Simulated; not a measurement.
# TeP: a trial structure relaxed

Aim: relax a trial structure of TeP and see where it ends.

Program: an electronic-structure code. Level of theory: DFT PBE, scalar-relativistic, plane waves, PAW. These are calculated values, not measurements.

## (1) The starting structure

Symmetry: Pmm2, No. 25, orthorhombic system. The conventional cell has a = 2.901 Å, b = 5.584 Å, c = 3.047 Å, α = 90.00°, β = 90.00°, γ = 90.00°. Te (site symmetry mm2) has 2 P at 2.89 Å and 4 Te at 2.90 to 3.05 Å as nearest neighbours. P (site symmetry mm2) is surrounded by 2 Te at 2.89 Å and 4 P at 2.90 to 3.05 Å.

Structure file:

```xyz
2
Lattice="2.9013 0.0000 0.0000 0.0000 5.5840 0.0000 0.0000 0.0000 3.0474" Properties=species:S:1:pos:R:3 pbc="T T T"
Te    0.0000    0.0000    0.0000
P     0.0000    2.7920    2.2856
```

The cell is invented: species swapped into a database cell of InSb (Pmm2, No. 25), with Te on the In sites and P on the Sb sites. Lengths come from tabulated atomic sizes and are only a guess.

## (2) Probe: one point on a coarse mesh

input.yaml

```yaml
crystal:
  lattice:
    - [2.90133227, 0.0, 0.0]
    - [0.0, 5.58399633, 0.0]
    - [0.0, 0.0, 3.04744261]
  atoms:
    - { symbol: Te, position: [0.0, 0.0, 0.0] }
    - { symbol: P, position: [0.0, 0.5, 0.75] }
basis:
  ecutwfc: 420
kpoints:
  mp_grid: { grid: [6, 4, 6] }
hamiltonian:
  xc: pbe
scf:
  occupations: { method: gaussian, width: 0.1 }
  lower_state_search: "off"
output:
  forces: true
  stress: true
  eigenvalues: true
```

Run with:

```
$ dft run input.yaml --threads 1 --pin off --max-ram 2560MiB --backend cpu --events-out ev --progress --plain --runs-dir out
```

What it wrote, shortened:

```text
[...]
SCF converged after 6 iterations
Free energy (F): -7734.402260 eV
[...]
E sigma→0 (E₀):  -7734.398922 eV
Entropy (-TS):   -0.006677 eV (-3.339 meV/atom)
Fermi energy:    9.316710 eV
[...]
--- Forces (eV/Å), atoms counted from 1 ---
  atom   1  Te     0.00000000     0.00000000    -0.42244945
  atom   2  P      0.00000000     0.00000000     0.42244324
[...]
--- Stress (GPa, compression-positive) ---
        1.828580       0.000000       0.000000
        0.000000      -2.258949       0.000000
        0.000000       0.000000      -0.367756
  P = ⅓ Tr σ = -0.2660 GPa (-2.660 kbar)
--- Band table (eV; the first three rows and the last of 48) ---
  k-point 0: bands = ["-28.5174", "-28.3948", "-28.3700", "-28.3624", "-28.3485", "-5.2432", "-1.3265", "2.8533", "11.0479", "11.3058", "11.7469", "12.1600", "13.6863", "16.0796", "16.9856"]
[...]
```

Wall time 2.6 s (1 thread of Arm Neoverse V2, shared host); peak memory 0.32 GiB.

Read-out: pressure -0.3 GPa, largest force 0.42 eV/Å, gap on this mesh none (metal). A guess like this is first relaxed loosely on the coarse mesh.

## (3) A loose first relaxation

input.yaml: that of step 2 with these lines changed.

```diff
@@ -21 +21,6 @@
   eigenvalues: true
+relax:
+  adjacent_minimum: "off"
+  f_tol: 0.04
+  max_steps: 70
+  cell: { stress_tol: 0.4 }
```

Run with:

```
$ dft run input.yaml --threads 1 --pin off --max-ram 2560MiB --backend cpu --events-out ev --progress --plain --runs-dir out
```

What it wrote:

```text
Warning: RAYON_NUM_THREADS=1 ignored (pool sized by the plan → 1); use --threads N
Engine: dft, aarch64-unknown-linux-gnu
Pseudopotentials: kind: paw
Pseudopotential: Te, paw, valence charge 16, recommended cutoff 420 eV (normal), Te.paw
Pseudopotential: P, paw, valence charge 5, recommended cutoff 420 eV (normal), P.paw
Functional definition: PBE
  parameter kappa = 0.804
  parameter beta = 0.06672455060314922
  exchange = pbe_x(kappa = kappa, mu = beta*pi^2/3)
  correlation = pbe_c(beta = beta)
Crystal: 2 atoms, lattice volume = 49.372 Å³
Basis set: ecut = 420 eV, 945 PW (Γ), exchange–correlation on 40×80×48 points (8 copies of the dense FFT grid, shifted against one another)
Bands: 15, of which v1, the nominal top of the filled ones, is band 11 counted from 1 (10 counted from 0)
Symmetry: 4 space group operations
Space group: Pmm2 (ITA 25), of the structure as read, at distance tolerance 3.7e-5 Å
k-points: 48 of 144 (time reversal used)
Non-local potential: Te, projectors of the file, l = 0: 2, l = 1: 2, l = 2: 2, l = 3: 2
Non-local potential: P, projectors of the file, l = 0: 2, l = 1: 2, l = 2: 2
PAW form: soft (Blöchl's): semilocal exchange-correlation on the pseudo side does not see the compensation charge
PAW one-centre angular grid: Te, 590 points (default); XC on 64 Gauss nodes
PAW one-centre angular grid: P, 110 points (default); XC on 64 Gauss nodes
Initial density: superposition of atomic densities (neutral atoms: chi_scale 0, normalization atom), corrected by the library's trained network
Initial wavefunctions: pseudopotential atomic-orbital guess
Functional: x = pbe(κ = 0.804, μ = 0.2195149727645171), c = pbe(β = 0.06672455060314922)
SCF iter   1: F=—  HF=-7734.405131 eV  |F-HF|=—  |Δ(HF+E_count)|=         —  Δρ=2.68e-3  dr2=9.46e-3  ethr=1.77e-3  ⟨swp⟩=5.8  Hψ=4246  notcnv=0
preconditioner: auto → Kerker (q_TF=auto, 2.366 Å⁻¹)  [metal: Δε(μ)=0.072 eV  Ē_g=9.916 eV  σ=0.100 eV  W_gap=0.35  n_scr=12 (ndim 8)  ℏωp=17.5 eV  f_vac=0.000  D(μ)=1.33/eV (n_scr^D=6)]
SCF iter   2: F=—  HF=-7734.402688 eV  |F-HF|=—  |Δ(HF+E_count)|=   2.44e-3  Δρ=1.60e-3  dr2=3.01e-3  ethr=4.51e-5  ⟨swp⟩=1.9  Hψ=1298  notcnv=0
SCF iter   3: F=—  HF=-7734.402274 eV  |F-HF|=—  |Δ(HF+E_count)|=   4.13e-4  Δρ=4.46e-4  dr2=2.36e-4  ethr=1.43e-5  ⟨swp⟩=1.8  Hψ=835  notcnv=0
SCF iter   4: F=—  HF=-7734.402262 eV  |F-HF|=—  |Δ(HF+E_count)|=   1.22e-5  Δρ=2.09e-4  dr2=2.59e-5  ethr=1.13e-6  ⟨swp⟩=2.2  Hψ=940  notcnv=0
SCF iter   5: F=—  HF=-7734.402259 eV  |F-HF|=—  |Δ(HF+E_count)|=   3.43e-6  Δρ=4.87e-5  dr2=1.70e-6  ethr=1.23e-7  ⟨swp⟩=2.1  Hψ=940  notcnv=0
SCF iter   6: F=-7734.402260 eV  HF=-7734.402260 eV  |F-HF|=5.00e-8  |Δ(HF+E_count)|=   1.33e-6  Δρ=1.27e-5  dr2=6.92e-8  ethr=4.76e-10  ⟨swp⟩=6.9  Hψ=4236  notcnv=0
SCF 1 converged in 6 iterations: F = -7734.402260 eV  dr2 = 6.92e-8
relax step   1: F+E_penalty+E_count = -7734.40226025 eV  Δ(F+E_penalty+E_count) = +0.000e0 eV  max|allowed force component| = 4.224e-1 eV/Å  Δτ_max = 0.0000 Å  P = -0.266 GPa  Ω = 49.372 Å³  (6 SCF iters, dr2 threshold 1.00e-7 eV, accepted)
Crystal: 2 atoms, lattice volume = 49.739 Å³
Basis set: ecut = 420 eV, 953 PW (Γ), exchange–correlation on 40×80×48 points (8 copies of the dense FFT grid, shifted against one another)
Initial density: handed on by an earlier stage of this run
Initial wavefunctions: those handed on with the density
iter 1 solved again at ethr=5.04e-5 eV; its pass at ethr=3.10e-3 eV (dr2=1.06e-2 eV) is discarded
SCF iter   1: F=—  HF=-7734.522595 eV  |F-HF|=—  |Δ(HF+E_count)|=         —  Δρ=4.87e-3  dr2=1.01e-2  ethr=5.04e-5  ⟨swp⟩=1.9  Hψ=5778  notcnv=0
preconditioner: auto → none  [insulator: Δε(μ)=0.138 eV  Ē_g=9.953 eV  σ=0.100 eV  W_gap=0.52  n_scr=12 (ndim 8)  ℏωp=17.5 eV  f_vac=0.000  D(μ)=0.86/eV (n_scr^D=2)  ε∞_Penn≈4.1]
SCF iter   2: F=—  HF=-7734.522139 eV  |F-HF|=—  |Δ(HF+E_count)|=   4.56e-4  Δρ=2.24e-3  dr2=1.58e-3  ethr=4.83e-5  ⟨swp⟩=2.1  Hψ=988  notcnv=0
SCF iter   3: F=—  HF=-7734.522557 eV  |F-HF|=—  |Δ(HF+E_count)|=   4.18e-4  Δρ=4.48e-4  dr2=6.80e-5  ethr=7.55e-6  ⟨swp⟩=1.7  Hψ=846  notcnv=0
SCF iter   4: F=—  HF=-7734.522562 eV  |F-HF|=—  |Δ(HF+E_count)|=   4.91e-6  Δρ=7.51e-5  dr2=2.03e-6  ethr=3.24e-7  ⟨swp⟩=2.1  Hψ=1173  notcnv=0
iter 5 did not close the SCF: its close was put off for the readings that it lacked (scf_convergence_deferred on its scf_iter line)
SCF iter   5: F=-7734.522562 eV  HF=-7734.522562 eV  |F-HF|=3.99e-8  |Δ(HF+E_count)|=   2.39e-7  Δρ=1.89e-5  dr2=7.06e-8  ethr=9.67e-9  ⟨swp⟩=2.0  Hψ=1227  notcnv=0
SCF iter   6: F=-7734.522562 eV  HF=-7734.522562 eV  |F-HF|=5.17e-10  |Δ(HF+E_count)|=   5.10e-8  Δρ=2.85e-6  dr2=2.90e-9  ethr=3.36e-10  ⟨swp⟩=4.7  Hψ=3705  notcnv=0
SCF 2 converged in 6 iterations: F = -7734.522562 eV  dr2 = 2.90e-9
relax step   2: F+E_penalty+E_count = -7734.52256202 eV  Δ(F+E_penalty+E_count) = -1.203e-1 eV  max|allowed force component| = 1.501e-1 eV/Å  Δτ_max = 0.1958 Å  P = -0.240 GPa  Ω = 49.739 Å³  energy of the carried Pulay correction = -5.694e-5 eV  (6 SCF iters, dr2 threshold 2.00e-7 eV, accepted)
Crystal: 2 atoms, lattice volume = 49.300 Å³
Basis set: ecut = 420 eV, 951 PW (Γ), exchange–correlation on 40×80×48 points (8 copies of the dense FFT grid, shifted against one another)
iter 1 solved again at ethr=2.11e-5 eV; its pass at ethr=3.10e-3 eV (dr2=4.42e-3 eV) is discarded
SCF iter   1: F=—  HF=-7734.563912 eV  |F-HF|=—  |Δ(HF+E_count)|=         —  Δρ=3.48e-3  dr2=4.39e-3  ethr=2.11e-5  ⟨swp⟩=2.0  Hψ=5908  notcnv=0
preconditioner: auto → none  [insulator: Δε(μ)=0.114 eV  Ē_g=10.032 eV  σ=0.100 eV  W_gap=0.52  n_scr=8 (ndim 8)  ℏωp=17.5 eV  f_vac=0.000  D(μ)=0.85/eV (n_scr^D=2)  ε∞_Penn≈4.1]
SCF iter   2: F=—  HF=-7734.564037 eV  |F-HF|=—  |Δ(HF+E_count)|=   1.25e-4  Δρ=1.67e-3  dr2=8.87e-4  ethr=2.09e-5  ⟨swp⟩=1.2  Hψ=739  notcnv=0
SCF iter   3: F=—  HF=-7734.564263 eV  |F-HF|=—  |Δ(HF+E_count)|=   2.26e-4  Δρ=1.97e-4  dr2=1.30e-5  ethr=4.22e-6  ⟨swp⟩=2.3  Hψ=967  notcnv=0
SCF iter   4: F=—  HF=-7734.564243 eV  |F-HF|=—  |Δ(HF+E_count)|=   1.97e-5  Δρ=5.05e-5  dr2=9.56e-7  ethr=6.18e-8  ⟨swp⟩=2.0  Hψ=1231  notcnv=0
iter 5 did not close the SCF: its close was put off for the readings that it lacked (scf_convergence_deferred on its scf_iter line)
SCF iter   5: F=-7734.564243 eV  HF=-7734.564243 eV  |F-HF|=1.44e-8  |Δ(HF+E_count)|=   4.13e-8  Δρ=1.12e-5  dr2=2.77e-8  ethr=4.55e-9  ⟨swp⟩=2.0  Hψ=1241  notcnv=0
SCF iter   6: F=-7734.564243 eV  HF=-7734.564243 eV  |F-HF|=6.08e-10  |Δ(HF+E_count)|=   1.92e-8  Δρ=2.11e-6  dr2=1.30e-9  ethr=1.32e-10  ⟨swp⟩=4.1  Hψ=3399  notcnv=0
SCF 3 converged in 6 iterations: F = -7734.564243 eV  dr2 = 1.30e-9
relax step   3: F+E_penalty+E_count = -7734.56424282 eV  Δ(F+E_penalty+E_count) = -4.168e-2 eV  max|allowed force component| = 4.852e-2 eV/Å  Δτ_max = 0.1416 Å  P = +0.575 GPa  Ω = 49.300 Å³  energy of the carried Pulay correction = +1.114e-5 eV  (6 SCF iters, dr2 threshold 2.00e-7 eV, accepted)
Crystal: 2 atoms, lattice volume = 50.318 Å³
Basis set: ecut = 420 eV, 959 PW (Γ), exchange–correlation on 40×80×48 points (8 copies of the dense FFT grid, shifted against one another)
iter 1 solved again at ethr=5.01e-5 eV; its pass at ethr=3.10e-3 eV (dr2=1.05e-2 eV) is discarded
SCF iter   1: F=—  HF=-7734.556122 eV  |F-HF|=—  |Δ(HF+E_count)|=         —  Δρ=3.65e-3  dr2=1.06e-2  ethr=5.01e-5  ⟨swp⟩=1.9  Hψ=5727  notcnv=0
preconditioner: auto → none  [metal: Δε(μ)=0.045 eV  Ē_g=9.931 eV  σ=0.100 eV  W_gap=0.24  n_scr=8 (ndim 8)  ℏωp=17.4 eV  f_vac=0.000  D(μ)=0.98/eV (n_scr^D=2)]
SCF iter   2: F=—  HF=-7734.554987 eV  |F-HF|=—  |Δ(HF+E_count)|=   1.13e-3  Δρ=1.63e-3  dr2=1.30e-3  ethr=5.01e-5  ⟨swp⟩=1.2  Hψ=733  notcnv=0
SCF iter   3: F=—  HF=-7734.555118 eV  |F-HF|=—  |Δ(HF+E_count)|=   1.31e-4  Δρ=2.98e-4  dr2=2.64e-5  ethr=6.19e-6  ⟨swp⟩=2.1  Hψ=889  notcnv=0
SCF iter   4: F=—  HF=-7734.555107 eV  |F-HF|=—  |Δ(HF+E_count)|=   1.05e-5  Δρ=4.68e-5  dr2=8.17e-7  ethr=1.26e-7  ⟨swp⟩=2.2  Hψ=1075  notcnv=0
iter 5 did not close the SCF: its close was put off for the readings that it lacked (scf_convergence_deferred on its scf_iter line)
SCF iter   5: F=-7734.555108 eV  HF=-7734.555108 eV  |F-HF|=1.87e-8  |Δ(HF+E_count)|=   1.40e-7  Δρ=1.18e-5  dr2=5.08e-8  ethr=3.89e-9  ⟨swp⟩=2.0  Hψ=1234  notcnv=0
SCF iter   6: F=-7734.555108 eV  HF=-7734.555108 eV  |F-HF|=1.37e-9  |Δ(HF+E_count)|=  5.12e-10  Δρ=3.19e-6  dr2=2.90e-9  ethr=2.42e-10  ⟨swp⟩=4.6  Hψ=3390  notcnv=0
SCF 4 converged in 6 iterations: F = -7734.555108 eV  dr2 = 2.90e-9
relax step   4: F+E_penalty+E_count = -7734.55510764 eV  Δ(F+E_penalty+E_count) = +9.135e-3 eV  max|allowed force component| = 1.099e-1 eV/Å  Δτ_max = 0.1224 Å  P = -0.680 GPa  Ω = 50.318 Å³  energy of the carried Pulay correction = -1.457e-4 eV  (6 SCF iters, dr2 threshold 2.00e-7 eV, rejected (line search))
Crystal: 2 atoms, lattice volume = 49.720 Å³
iter 1 solved again at ethr=1.24e-5 eV; its pass at ethr=3.10e-3 eV (dr2=2.60e-3 eV) is discarded
SCF iter   1: F=—  HF=-7734.570118 eV  |F-HF|=—  |Δ(HF+E_count)|=         —  Δρ=2.26e-3  dr2=2.58e-3  ethr=1.24e-5  ⟨swp⟩=2.0  Hψ=5787  notcnv=0
preconditioner: auto → none  [metal: Δε(μ)=0.027 eV  Ē_g=9.990 eV  σ=0.100 eV  W_gap=0.15  n_scr=8 (ndim 8)  ℏωp=17.5 eV  f_vac=0.000  D(μ)=1.27/eV (n_scr^D=6)]
SCF iter   2: F=—  HF=-7734.570006 eV  |F-HF|=—  |Δ(HF+E_count)|=   1.12e-4  Δρ=1.04e-3  dr2=3.90e-4  ethr=1.23e-5  ⟨swp⟩=1.1  Hψ=724  notcnv=0
SCF iter   3: F=—  HF=-7734.570095 eV  |F-HF|=—  |Δ(HF+E_count)|=   8.82e-5  Δρ=1.66e-4  dr2=7.62e-6  ethr=1.86e-6  ⟨swp⟩=1.9  Hψ=884  notcnv=0
SCF iter   4: F=—  HF=-7734.570075 eV  |F-HF|=—  |Δ(HF+E_count)|=   1.95e-5  Δρ=2.60e-5  dr2=2.73e-7  ethr=3.63e-8  ⟨swp⟩=2.2  Hψ=1082  notcnv=0
SCF iter   5: F=—  HF=-7734.570078 eV  |F-HF|=—  |Δ(HF+E_count)|=   2.57e-6  Δρ=8.31e-6  dr2=1.88e-8  ethr=1.30e-9  ⟨swp⟩=2.0  Hψ=1243  notcnv=0
SCF iter   6: F=-7734.570078 eV  HF=-7734.570078 eV  |F-HF|=5.42e-10  |Δ(HF+E_count)|=   1.46e-9  Δρ=1.70e-6  dr2=6.48e-10  ethr=6.10e-12  ⟨swp⟩=5.5  Hψ=3924  notcnv=0
SCF 5 converged in 6 iterations: F = -7734.570078 eV  dr2 = 6.48e-10
relax step   5: F+E_penalty+E_count = -7734.57007757 eV  Δ(F+E_penalty+E_count) = -5.835e-3 eV  max|allowed force component| = 3.857e-3 eV/Å  Δτ_max = 0.0404 Å  P = +0.050 GPa  Ω = 49.720 Å³  energy of the carried Pulay correction = -5.398e-5 eV  (6 SCF iters, accepted)
Basis set: ecut = 420 eV, 959 PW (Γ), exchange–correlation on 40×80×40 points (8 copies of the dense FFT grid, shifted against one another)
Initial wavefunctions: pseudopotential atomic-orbital guess (no wavefunctions were taken with the density)
iter 1 solved again at ethr=7.55e-8 eV; its pass at ethr=3.10e-3 eV (dr2=1.59e-5 eV) is discarded
SCF iter   1: F=—  HF=-7734.570033 eV  |F-HF|=—  |Δ(HF+E_count)|=         —  Δρ=1.60e-4  dr2=3.06e-7  ethr=7.55e-8  ⟨swp⟩=4.4  Hψ=6534  notcnv=0
preconditioner: auto → none  [insulator: Δε(μ)=0.295 eV  Ē_g=9.997 eV  σ=0.100 eV  W_gap=0.50  n_scr=8 (ndim 8)  ℏωp=17.5 eV  f_vac=0.000  D(μ)=1.24/eV (n_scr^D=4)  ε∞_Penn≈4.1]
SCF iter   2: F=—  HF=-7734.570131 eV  |F-HF|=—  |Δ(HF+E_count)|=   9.76e-5  Δρ=8.03e-5  dr2=7.61e-8  ethr=1.46e-9  ⟨swp⟩=2.3  Hψ=1122  notcnv=0
iter 3 did not close the SCF: its close was put off for the readings that it lacked (scf_convergence_deferred on its scf_iter line)
SCF iter   3: F=-7734.570167 eV  HF=-7734.570167 eV  |F-HF|=1.60e-8  |Δ(HF+E_count)|=   3.60e-5  Δρ=1.87e-6  dr2=2.20e-10  ethr=3.63e-10  ⟨swp⟩=2.0  Hψ=953  notcnv=0
iter 4 did not close the SCF: its close was put off for the readings that it lacked (scf_convergence_deferred on its scf_iter line)
SCF iter   4: F=-7734.570167 eV  HF=-7734.570167 eV  |F-HF|=1.36e-11  |Δ(HF+E_count)|=   1.61e-8  Δρ=2.09e-7  dr2=9.78e-12  ethr=1.05e-12  ⟨swp⟩=2.1  Hψ=1244  notcnv=0
iter 5 did not close the SCF: its close was put off for the readings that it lacked (scf_convergence_deferred on its scf_iter line)
SCF iter   5: F=-7734.570167 eV  HF=-7734.570167 eV  |F-HF|=5.46e-12  |Δ(HF+E_count)|=  9.09e-12  Δρ=5.54e-8  dr2=5.57e-13  ethr=1.00e-12  ⟨swp⟩=1.1  Hψ=724  notcnv=0
iter 6 did not close the SCF: its close was put off for the readings that it lacked (scf_convergence_deferred on its scf_iter line)
SCF iter   6: F=-7734.570167 eV  HF=-7734.570167 eV  |F-HF|=1.82e-12  |Δ(HF+E_count)|=  7.28e-12  Δρ=7.65e-9  dr2=2.13e-14  ethr=1.00e-12  ⟨swp⟩=1.2  Hψ=731  notcnv=0
SCF iter   7: F=-7734.570167 eV  HF=-7734.570167 eV  |F-HF|=1.82e-12  |Δ(HF+E_count)|=  3.64e-12  Δρ=1.31e-9  dr2=7.45e-16  ethr=1.00e-12  ⟨swp⟩=3.2  Hψ=2483  notcnv=0
SCF 6 converged in 7 iterations: F = -7734.570167 eV  dr2 = 7.45e-16
relax step   6: F+E_penalty+E_count = -7734.57016709 eV  Δ(F+E_penalty+E_count) = -8.952e-5 eV  max|allowed force component| = 3.852e-3 eV/Å  Δτ_max = 0.0000 Å  P = +0.052 GPa  Ω = 49.720 Å³  stress off target by 1.24e-1 GPa  SCF on the basis re-selected at this cell (its energy is not comparable with the rows above)  (7 SCF iters)
basis re-selected at this cell: Δ(F+E_penalty+E_count) = -8.952e-5 eV, ΔP = +0.002 GPa vs the last step (what re-selecting the basis moved, of the pressure what is left beyond the Pulay correction that the steps carried, after the strain that the cell walked since its last selection, with what the two solves' SCF thresholds leave and, on support functions, any second-order correction that the steps lacked; it is no measure of the basis error at this ecutwfc). The dense FFT grid was sized anew with the basis: this SCF ran on 20×40×20 points, the steps before it on 20×40×24, so part of this shift can come from that change (see relax.cell in the input reference). This SCF's stress stands 1.24e-1 GPa from its target on what of the cell is left free (relax.cell.stress_tol is 4.00e-1 GPa) and its largest allowed force component is 3.85e-3 eV/Å (relax.f_tol is 4.00e-2 eV/Å): within both
SCF converged after 7 iterations
Free energy (F): -7734.570167 eV
Harris-Foulkes:  -7734.570167 eV  (|F-HF|=1.82e-12)
Internal energy: -7734.563969 eV  (E = F + TS)
E sigma→0 (E₀):  -7734.567068 eV
Entropy (-TS):   -0.006198 eV (-3.099 meV/atom)
Fermi energy:    9.306442 eV
--- Per-component energies (eV) ---
  E_band       = -248.221593
  E_kinetic    = 246.853049
  E_local      = -1559.108952  (includes V_loc(G=0)·N_el)
  E_nonlocal   = -276.731701
  E_hartree    = 945.196496
  E_xc         = -184.040352
  E_vxc        = -162.694543  (∫ρ·V_xc dr)
  E_paw        = -5231.305823  (= ΣΔE_a)
  E_vpaw       = -386.932234  (= ΣTr[D̂ρ^β])
  E_aug_tail   = -0.000204  (compensation charges beyond the density's cutoff)
  E_ewald      = -1675.426480
  E_smearing   = -0.006198  (= −TS)
  E_closure    = 0.000000  (closes the sum)
  Σ components = -7734.570167   (vs F -7734.570167, Δ=0.00e0)
--- Forces (eV/Å), atoms counted from 1 ---
  atom   1  Te     0.00000000     0.00000000    -0.00385214
  atom   2  P      0.00000000     0.00000000     0.00385214
  max |Σ_I F_I| component: 6.55e-9 eV/Å
--- Stress (GPa, compression-positive) ---
        0.123565       0.000000       0.000000
        0.000000       0.077834       0.000000
        0.000000       0.000000      -0.045992
  P = ⅓ Tr σ = 0.0518 GPa (0.518 kbar)
--- Band table (eV; the first three rows and the last of 48) ---
  k-point 0: bands = ["-28.5977", "-28.4810", "-28.4508", "-28.4369", "-28.4353", "-5.3872", "-1.5066", "2.6154", "11.0665", "11.1303", "12.1079", "12.9729", "13.0351", "15.6750", "15.9200"]
  k-point 1: bands = ["-28.5750", "-28.4685", "-28.4599", "-28.4452", "-28.4361", "-4.9707", "-1.1434", "2.9770", "7.9624", "10.3822", "11.4505", "12.4027", "13.3504", "16.1817", "16.4231"]
  k-point 2: bands = ["-28.5442", "-28.4780", "-28.4650", "-28.4346", "-28.4286", "-3.8447", "-0.1800", "3.8826", "4.1412", "7.1202", "12.1834", "12.6990", "13.3689", "14.1423", "17.0918"]
  k-point 47: bands = ["-28.5311", "-28.4737", "-28.4709", "-28.4044", "-28.3859", "0.2137", "1.2698", "4.5227", "4.5670", "6.5059", "6.5391", "10.3102", "10.3473", "11.5874", "13.0092"]
--- Relaxed structure (5 steps of the walk, 4 accepted, 1 SCFs on fresh bases) ---
  F+E_penalty+E_count = -7734.57016709 eV   max|allowed force component| = 3.852e-3 eV/Å   (the final SCF, on the basis selected at the relaxed cell)
  cell:  # Å, volume = 49.7200 Å³
    - [2.9542238112536814, 0.0, 0.0]
    - [0.0, 5.682992106726155, 0.0]
    - [0.0, 0.0, 2.9614910908931957]
  atoms:
    - { symbol: Te, position: [0.0, 0.0, -0.12397332200293558] }
    - { symbol: P, position: [0.0, 0.49999999999999994, 0.8739733220029353] }
```

Wall time 19 s (1 thread of Arm Neoverse V2, shared host); peak memory 0.34 GiB.

Relaxation path:

| step | E - E(step 1) (eV/cell) | largest force component (eV/Å) | pressure (GPa) | volume (Å³) |
| --- | --- | --- | --- | --- |
| 1 | 0.0000 | 0.4224 | -0.27 | 49.37 |
| 2 | -0.1203 | 0.1501 | -0.24 | 49.74 |
| 3 | -0.1620 | 0.0485 | 0.58 | 49.30 |
| 4 | -0.1528 | 0.1099 | -0.68 | 50.32 |
| 5 | -0.1678 | 0.0039 | 0.05 | 49.72 |
| 6 | -0.1679 | 0.0039 | 0.05 | 49.72 |

Step 1 is the start. Step 6 repeats the geometry before it on a plane-wave basis chosen anew for that cell, so its energy need not be comparable with the rows above. Step 4 was tried and not accepted.

|  | before | after | change |
| --- | --- | --- | --- |
| a (Å) | 2.901 | 2.954 | +1.8 % |
| b (Å) | 5.584 | 5.683 | +1.8 % |
| c (Å) | 3.047 | 2.961 | -2.8 % |
| volume (Å³/atom) | 24.69 | 24.86 | +0.7 % |
| shortest distance (Å) | 2.894 | 2.842 | -1.8 % |
| space group (0.01 Å) | Pmm2 | Pmm2 | same |

The run keeps the 4 symmetry operations of the start, so it could not have lowered the symmetry.

[end of part 1 of 2]
